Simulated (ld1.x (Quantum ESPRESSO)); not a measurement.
**Pseudopotential generation for Ra: TM, PW91**

Task: generate the file, and judge it by its errors in other configurations, its logarithmic derivatives, its ghosts and its cutoff.

The numbers are computed with ld1.x (Quantum ESPRESSO) 7.5 (PW91, scalar-relativistic, spin-unpolarised reference atom).

1 further run of the same task is left out (it didn't finish).

**1. Starting point**

The settings as typed:

| Item | Value |
| --- | --- |
| element | radium (Ra, Z = 88) |
| type | norm-conserving Troullier–Martins (Kleinman–Bylander form) |
| frozen core | [Xe] 4f14 5d10 |
| valence charge | 10 |
| reference configuration | 6s2 6p6 6d0 7s1 7p1 |
| partial waves | 6s (bound): rc 2.90 bohr; 6p (bound): rc 3.05 bohr; 6d (bound, empty): rc 3.60 bohr |
| occupied shells without a wave | 7p, 7s |
| local potential | the d channel |
| core correction | Bessel-smoothed model core, default radius (core density twice the valence density) |

An earlier all-electron run gives the scale for the radii.

All-electron outer shells of the reference configuration (PW91, scalar-relativistic, ld1.x):

| shell | level (eV) | outermost node (bohr) | outermost maximum (bohr) |
| --- | --- | --- | --- |
| 5p | -161.08 | 0.43 | 0.77 |
| 5d | -70.64 | 0.46 | 0.88 |
| 6s | -36.42 | 0.86 | 1.53 |
| 6p | -17.97 | 0.98 | 1.84 |
| 7s | -4.05 | 1.99 | 4.00 |
| 6d | -2.23 | 1.22 | 2.89 |
| 7p | -1.63 | 2.54 | 5.67 |

**2. Generation**

Input file Ra.in:

```
 &input
   title='Ra', zed=88., rel=1, dft='PW91', iswitch=3,
   config='[Rn] 6d0 7s1 7p1',
   nld=3, rlderiv=3.90, eminld=-5.0, emaxld=5.0, deld=0.02
 /
 &inputp
   pseudotype=2, tm=.true., lloc=2,
   nlcc=.true., new_core_ps=.true.,
   file_pseudopw='Ra.UPF', file_wfcaegen='ae.wfc', file_wfcncgen='nc.wfc', file_beta='beta', file_chi='chi'
 /
3
6S  1  0   2.00   0.00  2.90  2.90  0.0
6P  2  1   6.00   0.00  3.05  3.05  0.0
6D  3  2   0.00   0.00  3.60  3.60  0.0
 &test
   configts(1)='6s2 6p6 6d0 7s1 7p1'
 /
```

Launch:

```
ld1.x < Ra.in > Ra.out
```

Output in Ra.out (without the banner and most projector matrices):

```text
     Program LD1 v.7.5
     --------------------------- All-electron run ----------------------------

     Ra
     scalar relativistic calculation

     atomic number is 88.00
     dft =PW91   lsd =0 sic =0 latt =0  beta=0.20 tr2=1.0E-14
     Exchange-correlation= PW91
                           (   1   4   2   2   0   0   0)
     mesh =1287 r(mesh) =  99.25211 a.u. xmin = -7.00 dx = 0.01250
     1 Ry =  13.60569312 eV, c = 137.03599908

     n l     nl                  e(Ry)          e(Ha)          e(eV)
     1 0     1S 1( 2.00)     -7662.4679     -3831.2339   -104253.1867
     2 0     2S 1( 2.00)     -1408.2661      -704.1330    -19160.4358
     2 1     2P 1( 6.00)     -1186.0204      -593.0102    -16136.6292
     3 0     3S 1( 2.00)      -349.4023      -174.7011     -4753.8599
     3 1     3P 1( 6.00)      -287.0008      -143.5004     -3904.8448
     4 0     4S 1( 2.00)       -85.7980       -42.8990     -1167.3412
     4 1     4P 1( 6.00)       -65.3908       -32.6954      -889.6869
     3 2     3D 1(10.00)      -229.2846      -114.6423     -3119.5756
     5 0     5S 1( 2.00)       -17.9299        -8.9650      -243.9490
     5 1     5P 1( 6.00)       -11.8388        -5.9194      -161.0750
     4 2     4D 1(10.00)       -43.6442       -21.8221      -593.8093
     6 0     6S 1( 2.00)        -2.6771        -1.3385       -36.4233
     5 2     5D 1(10.00)        -5.1921        -2.5960       -70.6419
     4 3     4F 1(14.00)       -20.1400       -10.0700      -274.0191
     6 1     6P 1( 6.00)        -1.3205        -0.6602       -17.9659
     6 2     6D 1( 0.00)        -0.1642        -0.0821        -2.2340
     7 0     7S 1( 1.00)        -0.2979        -0.1489        -4.0525
     7 1     7P 1( 1.00)        -0.1197        -0.0598        -1.6281

     final scf error:  4.7E-15 reached in  35 iterations

     Etot =  -49952.683039 Ry,  -24976.341520 Ha, -679640.876101 eV

     Ekin =   57798.954594 Ry,   28899.477297 Ha,  786394.839032 eV
     Encl = -125671.546619 Ry,  -62835.773310 Ha,-1709848.497595 eV
     Eh   =   18796.565777 Ry,    9398.282889 Ha,  255740.305729 eV
     Exc  =    -876.656791 Ry,    -438.328395 Ha,  -11927.523267 eV

     normalization and overlap integrals

     s(1S/1S) =  1.000000  <r> =   0.0145  <r2> =    0.0003  r(max) =   0.0087
     s(2S/2S) =  1.000000  <r> =   0.0612  <r2> =    0.0044  r(max) =   0.0516
     s(2P/2P) =  1.000000  <r> =   0.0564  <r2> =    0.0039  r(max) =   0.0438
     s(3S/3S) =  1.000000  <r> =   0.1578  <r2> =    0.0285  r(max) =   0.1455
     s(3P/3P) =  1.000000  <r> =   0.1611  <r2> =    0.0301  r(max) =   0.1474
     s(4S/4S) =  1.000000  <r> =   0.3438  <r2> =    0.1333  r(max) =   0.3239
     s(4P/4P) =  1.000000  <r> =   0.3687  <r2> =    0.1543  r(max) =   0.3448
     s(3D/3D) =  1.000000  <r> =   0.1463  <r2> =    0.0250  r(max) =   0.1207
     s(5S/5S) =  1.000000  <r> =   0.7313  <r2> =    0.5978  r(max) =   0.6857
     s(5P/5P) =  1.000000  <r> =   0.8255  <r2> =    0.7651  r(max) =   0.7673
     s(4D/4D) =  1.000000  <r> =   0.3842  <r2> =    0.1700  r(max) =   0.3491
     s(6S/6S) =  1.000000  <r> =   1.6720  <r2> =    3.1263  r(max) =   1.5260
     s(5D/5D) =  1.000000  <r> =   0.9957  <r2> =    1.1296  r(max) =   0.8804
     s(4F/4F) =  1.000000  <r> =   0.3877  <r2> =    0.1772  r(max) =   0.3081
     s(6P/6P) =  1.000000  <r> =   2.0847  <r2> =    4.9010  r(max) =   1.8407
     s(6D/6D) =  1.000000  <r> =   3.9934  <r2> =   19.1694  r(max) =   2.8868
     s(7S/7S) =  1.000000  <r> =   4.6315  <r2> =   24.2020  r(max) =   3.9955
     s(7P/7P) =  1.000000  <r> =   6.5801  <r2> =   49.0673  r(max) =   5.6699

     ------------------------ End of All-electron run ------------------------

     --------------------- Generating NC pseudopotential ---------------------

      Generating local pot.: lloc=2, matching radius rcloc =   3.6000

      Computing core charge for nlcc:

       r > 1.35 : true rho core
      Core charge pseudized with two Bessel functions
      Integrated core pseudo-charge :  25.36

      Wfc   6S  rcut= 2.923  Using Troullier-Martins method

      Wfc   6P  rcut= 3.073  Using Troullier-Martins method

     ------------------- End of pseudopotential generation -------------------

     [... the all-electron block is printed once more ...]


     Computing logarithmic derivative in   3.92134

       Warning: n=1, l=0 expected 0 nodes, found 1
       Setting wfc to zero for this iteration
       (This warning will only be printed once per wavefunction)

       Warning: n=2, l=1 expected 0 nodes, found 1
       Setting wfc to zero for this iteration
       (This warning will only be printed once per wavefunction)

     Computing logarithmic derivative in   3.92134
     Computing the partial wave expansion
     R is outside the sphere for l=    0 j= 0.00
     R is outside the sphere for l=    1 j= 0.00
       no projector for channel:   2

     ---------------------- Testing the pseudopotential ----------------------

     Ra
     scalar relativistic calculation

     atomic number is 88.00   valence charge is 10.00
     dft =PW91   lsd =0 sic =0 latt =0  beta=0.20 tr2=1.0E-14
     mesh =1287 r(mesh) =  99.25211 xmin = -7.00 dx = 0.01250

     n l     nl             e AE (Ry)        e PS (Ry)    De AE-PS (Ry)
     1 0     6S   1( 2.00)       -2.67706       -2.67706       -0.00000
     2 1     6P   1( 6.00)       -1.32047       -1.32047        0.00000
     3 2     6D   1( 0.00)       -0.16420       -0.16420        0.00000
     2 0     7S   1( 1.00)       -0.29785       -0.34779        0.04994  !
     3 1     7P   1( 1.00)       -0.11967       -0.12214        0.00247

     eps = 4.7E-15  iter = 13

     Etot =  -49952.683039 Ry,  -24976.341520 Ha, -679640.876101 eV
     Etotps =  -105.467394 Ry,     -52.733697 Ha,   -1434.956996 eV

     Ekin =      10.334619 Ry,       5.167310 Ha,     140.609659 eV
     Encl =     -83.500970 Ry,     -41.750485 Ha,   -1136.088568 eV
     Ehrt =      37.433157 Ry,      18.716579 Ha,     509.304053 eV
     Ecxc =     -65.529046 Ry,     -32.764523 Ha,    -891.568088 eV
     (Ecc =     -55.531002 Ry,     -27.765501 Ha,    -755.537776 eV)
     Epseu=      -4.205155 Ry,      -2.102578 Ha,     -57.214053 eV

     ---------------------- End of pseudopotential test ----------------------
```

Wall time 3.2 s (1 thread, shared host). (Generation and the later configuration tests together.)

All-electron and pseudo partial waves u(r) = r·R(r), from the program's wave files:

```
r (bohr)    6d AE   6d PS    6s AE   6s PS
   0.180   0.0285  0.0007   0.0359  0.1372
   0.360   0.1021  0.0058   0.1122  0.2714
   0.540  -0.1071  0.0190  -0.4768  0.3994
   0.720  -0.2201  0.0428  -0.3531  0.5181
   0.900  -0.1970  0.0784   0.1187  0.6236
   1.080  -0.0975  0.1250   0.5508  0.7111
   1.260   0.0272  0.1804   0.8158  0.7748
   1.440   0.1489  0.2411   0.9225  0.8084
   1.620   0.2553  0.3030   0.9180  0.8075
   1.800   0.3420  0.3618   0.8476  0.7713
   1.980   0.4092  0.4139   0.7455  0.7045
   2.160   0.4585  0.4570   0.6338  0.6169
   2.340   0.4927  0.4896   0.5258  0.5208
   2.520   0.5143  0.5118   0.4282  0.4273
   2.700   0.5258  0.5244   0.3438  0.3437
   2.880   0.5295  0.5288   0.2729  0.2729
   3.060   0.5271  0.5269   0.2148  0.2148
   3.240   0.5203  0.5202   0.1678  0.1678
   3.420   0.5102  0.5102   0.1304  0.1304
   3.600   0.4978  0.4978   0.1008  0.1008
   3.780   0.4840  0.4840   0.0777  0.0777
   3.960   0.4692  0.4692   0.0597  0.0597
   4.140   0.4539  0.4539   0.0458  0.0458
   4.320   0.4382  0.4382   0.0350  0.0350
   4.500   0.4223  0.4223   0.0268  0.0268
   4.680   0.4062  0.4062   0.0204  0.0204
```

**3. Transferability test**

Input file Ra.test.in:

```
 &input
   title='Ra', zed=88., rel=1, dft='PW91', iswitch=2,
   config='[Rn] 6d0 7s1 7p1'
 /
 &test
   file_pseudo='Ra.UPF', nconf=8,
   configts(1)='6s2 6p6 6d0 7s1 7p1',
   configts(2)='6s2 6p6 6d0 7s2 7p0',
   configts(3)='6s2 6p6 6d0 7s1 7p0',
   configts(4)='6s2 6p6 6d0 7s0 7p0',
   configts(5)='6s2 6p6 6d1 7s1 7p0',
   configts(6)='6s2 6p6 6d0.5 7s1.5 7p0',
   configts(7)='6s1 6p6 6d0 7s2 7p0',
   configts(8)='6s2 6p6 6d1 7s0 7p0'
 /
```

Launch:

```
ld1.x < Ra.test.in > Ra.test.out
```

Ra.test.out, the pseudopotential blocks, each with the warnings that came before it:

```text
     Warning: n=1, l=0 expected 0 nodes, found 1
     Warning: n=2, l=1 expected 0 nodes, found 1
     ---------------------- Testing the pseudopotential ----------------------

     Ra
     scalar relativistic calculation

     atomic number is 88.00   valence charge is 10.00
     dft =PW91   lsd =0 sic =0 latt =0  beta=0.20 tr2=1.0E-14
     mesh =1287 r(mesh) =  99.25211 xmin = -7.00 dx = 0.01250

     n l     nl             e AE (Ry)        e PS (Ry)    De AE-PS (Ry)
     1 0     6S   1( 2.00)       -2.67706       -2.67706       -0.00000
     2 1     6P   1( 6.00)       -1.32047       -1.32047        0.00000
     3 2     6D   1( 0.00)       -0.16420       -0.16420        0.00000
     2 0     7S   1( 1.00)       -0.29785       -0.34779        0.04994  !
     3 1     7P   1( 1.00)       -0.11967       -0.12214        0.00247

     eps = 4.1E-15  iter = 13

     Etot =  -49952.683039 Ry,  -24976.341520 Ha, -679640.876101 eV
     Etotps =  -105.467394 Ry,     -52.733697 Ha,   -1434.956994 eV

     Ekin =      10.334620 Ry,       5.167310 Ha,     140.609663 eV
     Encl =     -83.500970 Ry,     -41.750485 Ha,   -1136.088570 eV
     Ehrt =      37.433158 Ry,      18.716579 Ha,     509.304054 eV
     Ecxc =     -65.529046 Ry,     -32.764523 Ha,    -891.568088 eV
     (Ecc =     -55.531002 Ry,     -27.765501 Ha,    -755.537776 eV)
     Epseu=      -4.205155 Ry,      -2.102578 Ha,     -57.214053 eV

     ---------------------- End of pseudopotential test ----------------------

     ---------------------- Testing the pseudopotential ----------------------

     Ra
     [...]
     n l     nl             e AE (Ry)        e PS (Ry)    De AE-PS (Ry)
     1 0     6S   1( 2.00)       -2.57439       -2.54638       -0.02801  !
     2 1     6P   1( 6.00)       -1.22147       -1.20031       -0.02116  !
     3 2     6D   1( 0.00)       -0.09890       -0.08902       -0.00988  !
     2 0     7S   1( 2.00)       -0.24369       -0.27565        0.03195  !
     3 1     7P   1( 0.00)       -0.07634       -0.07963        0.00329

     eps = 3.8E-15  iter = 23

     Etot =  -49952.856355 Ry,  -24976.428177 Ha, -679643.234178 eV
     Etotps =  -105.678565 Ry,     -52.839283 Ha,   -1437.830127 eV
     dEtot_ae =      -0.173315 Ry
     dEtot_ps =      -0.211171 Ry,   Delta E=       0.037856 Ry

     [...]
     ---------------------- End of pseudopotential test ----------------------

     ---------------------- Testing the pseudopotential ----------------------

     Ra
     [...]
     n l     nl             e AE (Ry)        e PS (Ry)    De AE-PS (Ry)
     1 0     6S   1( 2.00)       -2.99299       -3.00542        0.01243  !
     2 1     6P   1( 6.00)       -1.63540       -1.64782        0.01242  !
     3 2     6D   1( 0.00)       -0.45222       -0.46860        0.01638  !
     2 0     7S   1( 1.00)       -0.56780       -0.64787        0.08007  !
     3 1     7P   1( 0.00)       -0.34367       -0.37762        0.03394  !

     eps = 7.9E-15  iter = 16

     Etot =  -49952.453776 Ry,  -24976.226888 Ha, -679637.756818 eV
     Etotps =  -105.221427 Ry,     -52.610713 Ha,   -1431.610444 eV
     dEtot_ae =       0.229263 Ry
     dEtot_ps =       0.245967 Ry,   Delta E=      -0.016704 Ry

     [...]
     ---------------------- End of pseudopotential test ----------------------

     ---------------------- Testing the pseudopotential ----------------------

     Ra
     [...]
     n l     nl             e AE (Ry)        e PS (Ry)    De AE-PS (Ry)
     1 0     6S   1( 2.00)       -3.47885       -3.54640        0.06755  !
     2 1     6P   1( 6.00)       -2.11103       -2.16675        0.05573  !
     3 2     6D   1( 0.00)       -0.86488       -0.90963        0.04475  !
     2 0     7S   1( 0.00)       -0.93690       -1.06975        0.13285  !
     3 1     7P   1( 0.00)       -0.64167       -0.72586        0.08419  !

     eps = 2.1E-15  iter = 15

     Etot =  -49951.704784 Ry,  -24975.852392 Ha, -679627.566264 eV
     Etotps =  -104.366456 Ry,     -52.183228 Ha,   -1419.977972 eV
     dEtot_ae =       0.978255 Ry
     dEtot_ps =       1.100938 Ry,   Delta E=      -0.122683 Ry

     [...]
     ---------------------- End of pseudopotential test ----------------------

     ---------------------- Testing the pseudopotential ----------------------

     Ra
     [...]
     n l     nl             e AE (Ry)        e PS (Ry)    De AE-PS (Ry)
     1 0     6S   1( 2.00)       -2.53978       -2.55649        0.01671  !
     2 1     6P   1( 6.00)       -1.19156       -1.20309        0.01153  !
     3 2     6D   1( 1.00)       -0.08481       -0.09170        0.00690  !
     2 0     7S   1( 1.00)       -0.23141       -0.28085        0.04944  !
     3 1     7P   1( 0.00)       -0.07330       -0.08488        0.01158  !

     eps = 5.8E-15  iter = 20

     Etot =  -49952.710719 Ry,  -24976.355360 Ha, -679641.252704 eV
     Etotps =  -105.490666 Ry,     -52.745333 Ha,   -1435.273626 eV
     dEtot_ae =      -0.027680 Ry
     dEtot_ps =      -0.023272 Ry,   Delta E=      -0.004408 Ry

     [...]
     ---------------------- End of pseudopotential test ----------------------

     ---------------------- Testing the pseudopotential ----------------------

     Ra
     [...]
     n l     nl             e AE (Ry)        e PS (Ry)    De AE-PS (Ry)
     1 0     6S   1( 2.00)       -2.55520       -2.55074       -0.00446
     2 1     6P   1( 6.00)       -1.20479       -1.20108       -0.00370
     3 2     6D   1( 0.50)       -0.09081       -0.09004       -0.00077
     2 0     7S   1( 1.50)       -0.23673       -0.27795        0.04121  !
     3 1     7P   1( 0.00)       -0.07443       -0.08209        0.00766  !

     eps = 3.3E-15  iter = 24

     Etot =  -49952.783761 Ry,  -24976.391880 Ha, -679642.246487 eV
     Etotps =  -105.584931 Ry,     -52.792466 Ha,   -1436.556171 eV
     dEtot_ae =      -0.100721 Ry
     dEtot_ps =      -0.117537 Ry,   Delta E=       0.016816 Ry

     [...]
     ---------------------- End of pseudopotential test ----------------------

     ---------------------- Testing the pseudopotential ----------------------

     Ra
     [...]
     n l     nl             e AE (Ry)        e PS (Ry)    De AE-PS (Ry)
     1 0     6S   1( 1.00)       -3.32690       -3.28336       -0.04354  !
     2 1     6P   1( 6.00)       -1.90815       -1.86501       -0.04314  !
     3 2     6D   1( 0.00)       -0.60087       -0.57179       -0.02907  !
     2 0     7S   1( 2.00)       -0.67217       -0.74531        0.07314  !
     3 1     7P   1( 0.00)       -0.40549       -0.41316        0.00767  !

     eps = 6.0E-15  iter = 14

     Etot =  -49949.914701 Ry,  -24974.957351 Ha, -679603.210944 eV
     Etotps =  -102.771120 Ry,     -51.385560 Ha,   -1398.272326 eV
     dEtot_ae =       2.768338 Ry
     dEtot_ps =       2.696273 Ry,   Delta E=       0.072065 Ry

     [...]
     ---------------------- End of pseudopotential test ----------------------

     ---------------------- Testing the pseudopotential ----------------------

     Ra
     [...]
     n l     nl             e AE (Ry)        e PS (Ry)    De AE-PS (Ry)
     1 0     6S   1( 2.00)       -2.91841       -2.98878        0.07037  !
     2 1     6P   1( 6.00)       -1.56841       -1.62259        0.05417  !
     3 2     6D   1( 1.00)       -0.40777       -0.44920        0.04143  !
     2 0     7S   1( 0.00)       -0.53068       -0.63504        0.10436  !
     3 1     7P   1( 0.00)       -0.31961       -0.37052        0.05091  !

     eps = 3.2E-15  iter = 14

     Etot =  -49952.334883 Ry,  -24976.167442 Ha, -679636.139198 eV
     Etotps =  -105.038795 Ry,     -52.519397 Ha,   -1429.125604 eV
     dEtot_ae =       0.348156 Ry
     dEtot_ps =       0.428599 Ry,   Delta E=      -0.080443 Ry

     [...]
     ---------------------- End of pseudopotential test ----------------------
```

The tests as a table, with energies relative to 6s2 6p6 6d0 7s1 7p1.

```tsv
valence configuration	charge	ΔE all-electron (eV)	error AE − PS (meV)
6s2 6p6 6d0 7s2 7p0	0	-2.358	+515
6s2 6p6 6d0 7s1 7p0	+1	3.119	-227
6s2 6p6 6d0 7s0 7p0	+2	13.310	-1669
6s2 6p6 6d1 7s1 7p0	0	-0.377	-60
6s2 6p6 6d0.5 7s1.5 7p0	0	-1.370	+229
6s1 6p6 6d0 7s2 7p0	+1	37.665	+980
6s2 6p6 6d1 7s0 7p0	+1	4.737	-1094
```

**4. Logarithmic derivatives**

Taken from the files of the generation run. The phase is arctan(r·u′/u) with u = r·R, unwrapped, with energies in Ry. A pole is an energy at which the radial function vanishes at the test radius. The pseudo phase is shifted by a multiple of π to meet the all-electron one at the reference energy. Levels narrower than the energy grid can be missing from the poles. The last column is the largest difference on the grid between −1 and +1 Ry.

| channel | radius (bohr) | reference (Ry) | poles AE | poles PS | window around the reference with phases within 0.05 rad (Ry) | largest difference near zero (rad) |
| --- | --- | --- | --- | --- | --- | --- |
| s | 3.92 | -2.68 | -2.66, 0.96 | -2.66, 0.48, 3.53 | below -0.8 | 0.656 |
| p | 3.92 | -1.32 | -1.24, 2.01 | -1.24, 1.79 | below 0.1 | 0.218 |
| d | 3.92 | -0.16 | 0.36, 3.74 | 0.35, 3.44 | below 1.3 | 0.013 |

Phases (rad) along the scan:

```
E (Ry)    s AE    s PS    d AE    d PS
 -5.00   1.448   1.448   1.454   1.454
 -4.48   1.440   1.440   1.447   1.447
 -3.96   1.429   1.429   1.439   1.439
 -3.44   1.415   1.415   1.429   1.429
 -2.92   1.386   1.385   1.415   1.415
 -2.40  -1.745  -1.745   1.397   1.397
 -1.88  -1.789  -1.790   1.371   1.370
 -1.36  -1.854  -1.859   1.325   1.325
 -0.84  -2.011  -2.049   1.219   1.219
 -0.32  -2.927  -3.584   0.493   0.492
  0.20  -4.428  -4.598  -1.480  -1.482
  0.72  -4.662  -4.778  -1.698  -1.704
  1.24  -4.759  -4.939  -1.899  -1.932
  1.76  -4.842  -5.673  -2.877  -3.311
  2.28  -4.973  -7.535  -4.364  -4.449
  2.80  -5.490  -7.752  -4.585  -4.622
  3.32  -7.328  -7.831  -4.669  -4.699
  3.84  -7.664  -7.885  -4.722  -4.756
  4.36  -7.762  -7.940  -4.768  -4.820
  4.88  -7.813  -8.030  -4.824  -4.944
```

**5. Plane-wave convergence, by spherical Bessel functions**

This step uses the generator's waves and projectors in a separate script. Basis: spherical Bessel functions vanishing at 20 bohr, q² up to the cutoff; potential fixed at the reference.

All-electron valence levels (Ry): 6s -2.6771, 7s -0.2979, 6p -1.3205, 7p -0.1197, 6d -0.1642. The lowest levels of each channel (Ry) by cutoff; the last column sums, over occupied levels, occupation times the distance from the level at 400 Ry. A positive value at high cutoff is not a bound level.

```
cutoff (Ry)     s #1     s #2     p #1     p #2     d #1    f #1  Σ f·Δε (mRy)
          8  -2.6676  -0.3476  -1.3184  -0.1219  -0.1641  0.0515          31.8
         10  -2.6740  -0.3477  -1.3186  -0.1220  -0.1642  0.0515          17.6
         12  -2.6760  -0.3478  -1.3195  -0.1220  -0.1642  0.0515           8.0
         15  -2.6761  -0.3478  -1.3203  -0.1221  -0.1642  0.0515           2.5
         18  -2.6765  -0.3478  -1.3204  -0.1221  -0.1642  0.0515           1.4
         21  -2.6768  -0.3478  -1.3204  -0.1221  -0.1642  0.0515           0.6
         25  -2.6770  -0.3478  -1.3204  -0.1221  -0.1642  0.0515           0.2
         30  -2.6770  -0.3478  -1.3205  -0.1221  -0.1642  0.0515           0.0
        400  -2.6771  -0.3478  -1.3205  -0.1221  -0.1642  0.0515           0.0
```

The sum stays within 10 mRy from 12 Ry and within 1 mRy from 21 Ry. The sum leaves out empty levels, which can need more. Ghost test: no level below the all-electron spectrum of its channel (s, p, d, f tested).

**6. Results**

```
                                                quantity                               value
               cutoffs for 10 and 1 mRy, occupied levels                     12 Ry and 21 Ry
                                            bound ghosts                          none found
                       largest miss of a reference level                        679 meV (7s)
                            largest test error (AE − PS)  -1669 meV, for 6s2 6p6 6d0 7s0 7p0
largest phase difference near zero energy, channels read                           0.656 rad
```

What this shows: Already in the reference configuration the 7s level is off by 679 meV; it has no partial wave or projector of its own. The worst unpolarised test, 6s2 6p6 6d0 7s0 7p0, is off by 1669 meV on 13.3 eV; by total energies transferability rates as poor. It counts as soft on the atom at that tolerance, with 12 Ry needed at the looser tolerance. The slowest occupied level is 6s: taken alone it needs 15 Ry to come within 1 mRy, against 12 Ry for 6p. The Bessel-basis test finds no level below the valence levels. Near zero energy the largest phase difference among the channels read is 0.66 rad, in the s channel. These are tests on the free atom; a crystal test is still owed.
